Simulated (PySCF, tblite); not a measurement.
# C17H12O: excited states

Aim: compute the excited states of C17H12O (`C#Cc1ccc2c(c1)Cc1cc(C(C)=O)ccc1-2`).

Computed with tblite 0.8.0 and PySCF 2.14.0 and routines of our own; the level stands in each step. Atoms count from 0.

### 1 The system as given

30 atoms, charge 0, multiplicity 1; geometry from: force field or distance geometry start.

### 2 Relaxing the molecule with GFN2-xTB

What the job is given:

```
{"job": {"kind": "relax", "xc": "GFN2-xTB", "basis": "xTB"}, "charge": 0, "multiplicity": 1}
C     -6.601500    -0.099100     0.041600
C     -5.420600    -0.012200    -0.062700
C     -3.982800     0.074300    -0.163200
C     -3.424900     0.750000    -1.278600
C     -2.036000     0.849500    -1.401200
C     -1.235200     0.287700    -0.435200
C     -1.803700    -0.374300     0.668900
C     -3.172100    -0.485300     0.822700
C     -0.716100    -0.905100     1.594100
C      0.533800    -0.455500     0.882400
C      1.851900    -0.657500     1.258500
C      2.869900    -0.152800     0.440200
C      4.285400    -0.370400     0.869000
C      5.406300     0.161600    -0.008400
O      4.530000    -0.974600     1.899800
C      2.543500     0.546700    -0.733200
C      1.210800     0.746000    -1.117900
C      0.209800     0.234800    -0.305100
H     -7.670000    -0.163800     0.133300
H     -4.064000     1.181600    -2.023200
H     -1.614100     1.372400    -2.259500
H     -3.608500    -1.001600     1.673900
H     -0.786100    -0.427900     2.592600
H     -0.769000    -2.000100     1.656600
H      2.090400    -1.188800     2.178500
H      5.327100     1.249700    -0.071900
H      5.368900    -0.294800    -0.995400
H      6.364100    -0.088000     0.454700
H      3.320700     0.946300    -1.397300
H      0.974000     1.279900    -2.026800
```

Started as:

```sh
OMP_NUM_THREADS=1 python excited_run.py task.json out
```

The driver reads the jobs from task.json and runs them one after another.

Log:

```text
step      E/eV     max force
  0   -1265.76966    2.230
  1   -1265.72147    5.375
  2   -1265.85714    0.664
  3   -1265.87231    0.389
  4   -1265.88370    0.198
  5   -1265.89228    0.186
  6   -1265.89435    0.185
  7   -1265.89598    0.122
  8   -1265.89822    0.090
  9   -1265.89910    0.088
 10   -1265.90016    0.060
 11   -1265.90061    0.042
 12   -1265.90096    0.035
 13   -1265.90124    0.035
 14   -1265.90150    0.035
 15   -1265.90173    0.026
 16   -1265.90195    0.027
 17   -1265.90212    0.026
 18   -1265.90223    0.021
 19   -1265.90231    0.018
 20   -1265.90237    0.018
 21   -1265.90241    0.014
 22   -1265.90244    0.009
```

Along the way: (the energy doesn't fall at every step)

| step | energy from step 0 (eV) | largest force (eV/Å) |
| --- | --- | --- |
| 0 | 0.0000 | 2.2304 |
| 1 | 0.0482 | 5.3752 |
| 2 | -0.0875 | 0.6639 |
| 3 | -0.1027 | 0.3887 |
| 4 | -0.1140 | 0.1981 |
| 5 | -0.1226 | 0.1860 |
| 6 | -0.1247 | 0.1852 |
| 7 | -0.1263 | 0.1220 |
| 8 | -0.1286 | 0.0899 |
| 9 | -0.1294 | 0.0878 |
| 10 | -0.1305 | 0.0599 |
| 11 | -0.1309 | 0.0421 |
| 12 | -0.1313 | 0.0350 |
| 13 | -0.1316 | 0.0347 |
| 14 | -0.1318 | 0.0346 |
| 15 | -0.1321 | 0.0265 |
| 16 | -0.1323 | 0.0272 |
| 17 | -0.1325 | 0.0255 |
| 18 | -0.1326 | 0.0206 |
| 19 | -0.1327 | 0.0177 |
| 20 | -0.1327 | 0.0180 |
| 21 | -0.1327 | 0.0137 |
| 22 | -0.1328 | 0.0086 |

Distances of close pairs at the start and the end, largest changes first:

| bond | before (Å) | after (Å) | change (Å) |
| --- | --- | --- | --- |
| C1–C2 | 1.444 | 1.415 | -0.029 |
| C0–H18 | 1.074 | 1.049 | -0.025 |
| C6–C8 | 1.523 | 1.500 | -0.023 |
| C2–C3 | 1.418 | 1.398 | -0.020 |
| C15–H28 | 1.098 | 1.079 | -0.019 |
| C15–C16 | 1.401 | 1.383 | -0.019 |
| C3–C4 | 1.398 | 1.381 | -0.017 |
| C8–H22 | 1.109 | 1.093 | -0.016 |

The next job starts from the end point, and lists it.

### 3 Harmonic vibrations with GFN2-xTB

What the job is given:

```
{"job": {"kind": "ir", "xc": "GFN2-xTB", "basis": "xTB"}, "charge": 0, "multiplicity": 1}
C     -6.577554    -0.092955     0.041282
C     -5.383717    -0.010563    -0.057636
C     -3.976719     0.084129    -0.171953
C     -3.412180     0.744305    -1.267425
C     -2.041398     0.849544    -1.400595
C     -1.229159     0.286621    -0.425880
C     -1.794810    -0.378015     0.676715
C     -3.159679    -0.483329     0.811035
C     -0.716060    -0.894598     1.582693
C      0.535294    -0.455018     0.881329
C      1.846190    -0.644543     1.243125
C      2.868281    -0.141496     0.428897
C      4.262589    -0.377391     0.874693
C      5.373453     0.159721     0.004288
O      4.503197    -0.978500     1.899867
C      2.540391     0.546087    -0.742630
C      1.222045     0.739315    -1.111418
C      0.214408     0.238744    -0.298733
H     -7.620684    -0.164100     0.126253
H     -4.066902     1.173081    -2.011962
H     -1.612409     1.361290    -2.249288
H     -3.604821    -0.991790     1.654048
H     -0.789196    -0.465897     2.585122
H     -0.760213    -1.981358     1.687499
H      2.119269    -1.173987     2.143812
H      5.290912     1.240317    -0.087808
H      5.320163    -0.281620    -0.988307
H      6.329690    -0.089727     0.457137
H      3.319526     0.937270    -1.377916
H      0.982074     1.273025    -2.019235
```

Log:

```text
mode    cm-1     km/mol
  1      22.7      4.78
  2      36.9      1.11
  3      81.9      0.62
  4      90.0      0.59
  5     138.7      0.10
  6     147.4      2.34
  7     168.3      0.03
  8     186.0      1.55
  9     222.2      1.89
 10     233.4      3.69
 11     281.0      0.23
 12     281.6      1.13
 13     368.8      0.19
 14     394.7      1.58
 15     397.3      4.31
 16     411.6      1.15
 17     428.7      1.62
 18     462.2      0.04
 19     475.8      0.13
 20     515.5      1.12
 21     539.4      3.88
 22     540.1      7.31
 23     560.9      3.20
 24     597.0      0.02
 25     601.5     13.61
 26     642.7     13.90
 27     667.4     12.24
 28     675.5      0.23
 29     690.2      4.41
 30     708.6     12.64
 31     711.7      1.59
 32     786.3      0.25
 33     814.4     30.12
 34     833.2      0.62
 35     876.2      0.28
 36     888.3      0.32
 37     900.4      6.75
 38     908.3      5.96
 39     910.6      0.42
 40     923.0     11.21
 41     947.2      0.80
 42     986.3     17.45
 43     990.4     27.00
 44     995.3      4.02
 45    1082.8      0.02
 46    1089.0      9.55
 47    1120.8     16.37
 48    1150.6     12.46
 49    1164.1     17.73
 50    1177.1     73.72
 51    1203.5      3.92
 52    1208.7     47.74
 53    1239.0     90.42
 54    1259.4     38.65
 55    1267.7    173.88
 56    1297.7     41.15
 57    1333.5      5.12
 58    1363.4     43.62
 59    1368.0      7.86
 60    1416.9     29.63
 61    1423.1     33.83
 62    1438.3     14.49
 63    1443.6      7.49
 64    1461.2      3.92
 65    1466.0     20.61
 66    1467.4      9.72
 67    1565.9      2.14
 68    1580.6      1.91
 69    1595.5    103.35
 70    1606.0     24.54
 71    1717.2    397.87
 72    2254.6      0.16
 73    2952.4     14.47
 74    2975.7     14.74
 75    3029.1     13.62
 76    3031.6      6.19
 77    3054.4     19.14
 78    3079.1     11.72
 79    3082.0      8.21
 80    3083.8     34.92
 81    3092.1     45.76
 82    3094.0      7.58
 83    3102.5     34.20
 84    3395.9      6.06
```

Which atoms move in the most intense modes:

| cm⁻¹ | km/mol | atoms |
| --- | --- | --- |
| 1177 | 73.7 | H24 17 %, C12 14 %, C9 10 % |
| 1209 | 47.7 | H20 19 %, H21 17 % |
| 1239 | 90.4 | H22 11 %, H23 11 % |
| 1268 | 173.9 | C11 15 %, H28 13 %, C12 10 % |
| 1363 | 43.6 | H25 25 %, H26 25 %, H27 19 %, C13 18 % |
| 1596 | 103.3 | C9 15 %, C10 14 %, C6 13 %, C7 13 % |
| 1717 | 397.9 | C12 61 %, O14 37 % |
| 3092 | 45.8 | H19 58 %, H20 33 % |

### 4 Excited states: TDA BHandHLYP/def2-SVP

The job, as its differences from that of step 3:

```diff
@@ -1,2 +1,2 @@
-{"job": {"kind": "ir", "xc": "GFN2-xTB", "basis": "xTB"}, "charge": 0, "multiplicity": 1}
+{"job": {"kind": "states", "xc": "BHandHLYP", "basis": "def2-SVP", "tda": true, "soc": true, "nstates": 5, "ntriplets": 6, "nquad": 4}, "charge": 0, "multiplicity": 1}
 C     -6.577554    -0.092955     0.041282
```

Method: TDA BHandHLYP/def2-SVP excited states, vertical, gas phase, spin-orbit mean-field couplings.

Log:

```text
coarse grid: 26992 points
cycle   1  E = -728.9637797257  dE =  4.395e+00  |g| = 8.466e-01  |ddm| = 7.091e+00
cycle   2  E = -728.8526016339  dE =  1.112e-01  |g| = 1.218e+00  |ddm| = 3.287e+00
cycle   3  E = -729.1377338579  dE = -2.851e-01  |g| = 1.242e-01  |ddm| = 2.209e+00
cycle   4  E = -729.1408978152  dE = -3.164e-03  |g| = 6.090e-02  |ddm| = 2.192e-01
cycle   5  E = -729.1418201693  dE = -9.224e-04  |g| = 1.756e-02  |ddm| = 1.022e-01
cycle   6  E = -729.1419018669  dE = -8.170e-05  |g| = 4.919e-03  |ddm| = 2.971e-02
cycle   7  E = -729.1419088000  dE = -6.933e-06  |g| = 2.093e-03  |ddm| = 1.026e-02
final grid: 266208 points
cycle   8  E = -729.2464829047  dE = -4.000e-05  |g| = 4.311e-03  |ddm| = 5.298e-02
cycle   9  E = -729.2464815087  dE =  1.396e-06  |g| = 5.106e-03  |ddm| = 1.386e-02
cycle  10  E = -729.2464880673  dE = -6.559e-06  |g| = 7.969e-04  |ddm| = 7.836e-03
cycle  11  E = -729.2464882149  dE = -1.477e-07  |g| = 1.967e-04  |ddm| = 1.135e-03
cycle  12  E = -729.2464882230  dE = -8.052e-09  |g| = 9.830e-05  |ddm| = 3.968e-04
cycle  13  E = -729.2464882253  dE = -2.354e-09  |g| = 2.962e-05  |ddm| = 1.345e-04
cycle  14  E = -729.2464882256  dE = -2.633e-10  |g| = 1.121e-05  |ddm| = 5.059e-05
converged SCF energy = -729.2464882256

Singlet excitations
state   eV       nm        f     d(h-e)  d(exc)  Lambda  PR(NTO)  |dmu|/D   mu/D   main configurations
  1   4.2272   293.3   0.00011   1.220   2.949   0.338   1.007    4.159    3.044   H-4->L 0.60, H-4->L+2 0.22
  2   4.4636   277.8   1.20704   1.089   4.484   0.764   1.154    3.488    5.227   H->L 0.92
  3   4.9894   248.5   0.01611   0.299   3.699   0.666   2.211    0.961    3.399   H->L+1 0.45, H-2->L 0.33, H-1->L 0.08
  4   5.0616   245.0   0.02153   0.255   3.706   0.671   2.035    0.912    3.129   H-1->L 0.59, H->L+3 0.17
  5   5.6591   219.1   0.00000   2.094   3.963   0.256   1.027                     H-5->L 0.60, H-5->L+2 0.26

Triplet excitations (Tamm-Dancoff)
state   eV     d(h-e)  d(exc)  Lambda  PR(NTO)   main configurations
  1   2.9097   0.325   3.787   0.765   1.390   H->L 0.80
  2   3.6614   1.084   2.780   0.336   1.008   H-4->L 0.55, H-4->L+2 0.24, H-4->L+4 0.10
  3   3.7993   0.225   2.951   0.764   3.062   H-3->L 0.35, H->L+2 0.30, H-1->L+1 0.09
  4   4.2254   0.067   3.408   0.655   1.235   H-1->L 0.66, H-2->L 0.15
  5   4.3679   0.243   3.476   0.668   2.175   H->L+1 0.36, H-2->L 0.27, H-1->L 0.09
  6   4.5036   0.318   3.141   0.772   1.417   H-2->L+1 0.28, H-1->L+3 0.21, H-2->L 0.16
S1 - T1 = 1.3175 eV

Spin-orbit couplings |<S|Hso|T>| (cm-1)
             T1       T2       T3       T4       T5       T6
S0        0.011   50.902    0.059    0.036    0.002    0.011
S1        9.177    0.171   13.089    0.791    0.434    0.701
S2        0.002    7.689    0.016    0.032    0.028    0.003
S3        0.006    2.811    0.020    0.009    0.010    0.004
S4        0.023    1.204    0.006    0.005    0.009    0.019
S5        3.535    0.006    3.950    0.558    0.380    1.722
T1 sublevels (cm-1): 0.000 0.001 0.006   radiative rates (1/s): 3.83e-06 4.48e-06 0.105
```

Run time: 3.9 min. Hardware: 1 thread of Arm Neoverse V2, shared host; peak memory 1.6 GiB.

In short:

| quantity | value |
| --- | --- |
| S1 less T1 | 1.32 eV |

### 5 Outcome

| quantity | value |
| --- | --- |
| strongest single infrared mode (GFN2-xTB) | 1717 cm⁻¹, 398 km/mol |
| zero-point energy (GFN2-xTB) | 142.6 kcal/mol |
| S1 less T1 (step 4, TDA BHandHLYP/def2-SVP) | 1.32 eV |

What this shows: No mode is imaginary among the 84: a minimum at this level. The strongest single mode, at 1717 cm⁻¹, moves mainly C12 and O14. Unscaled tight-binding wavenumbers are off by several per cent, some by more. Its intensities can rank the bands wrongly. In step 4, the number of triplets below S1 is 4, and the largest singlet-triplet spin-orbit coupling is S0–T2, 50.90 cm⁻¹.
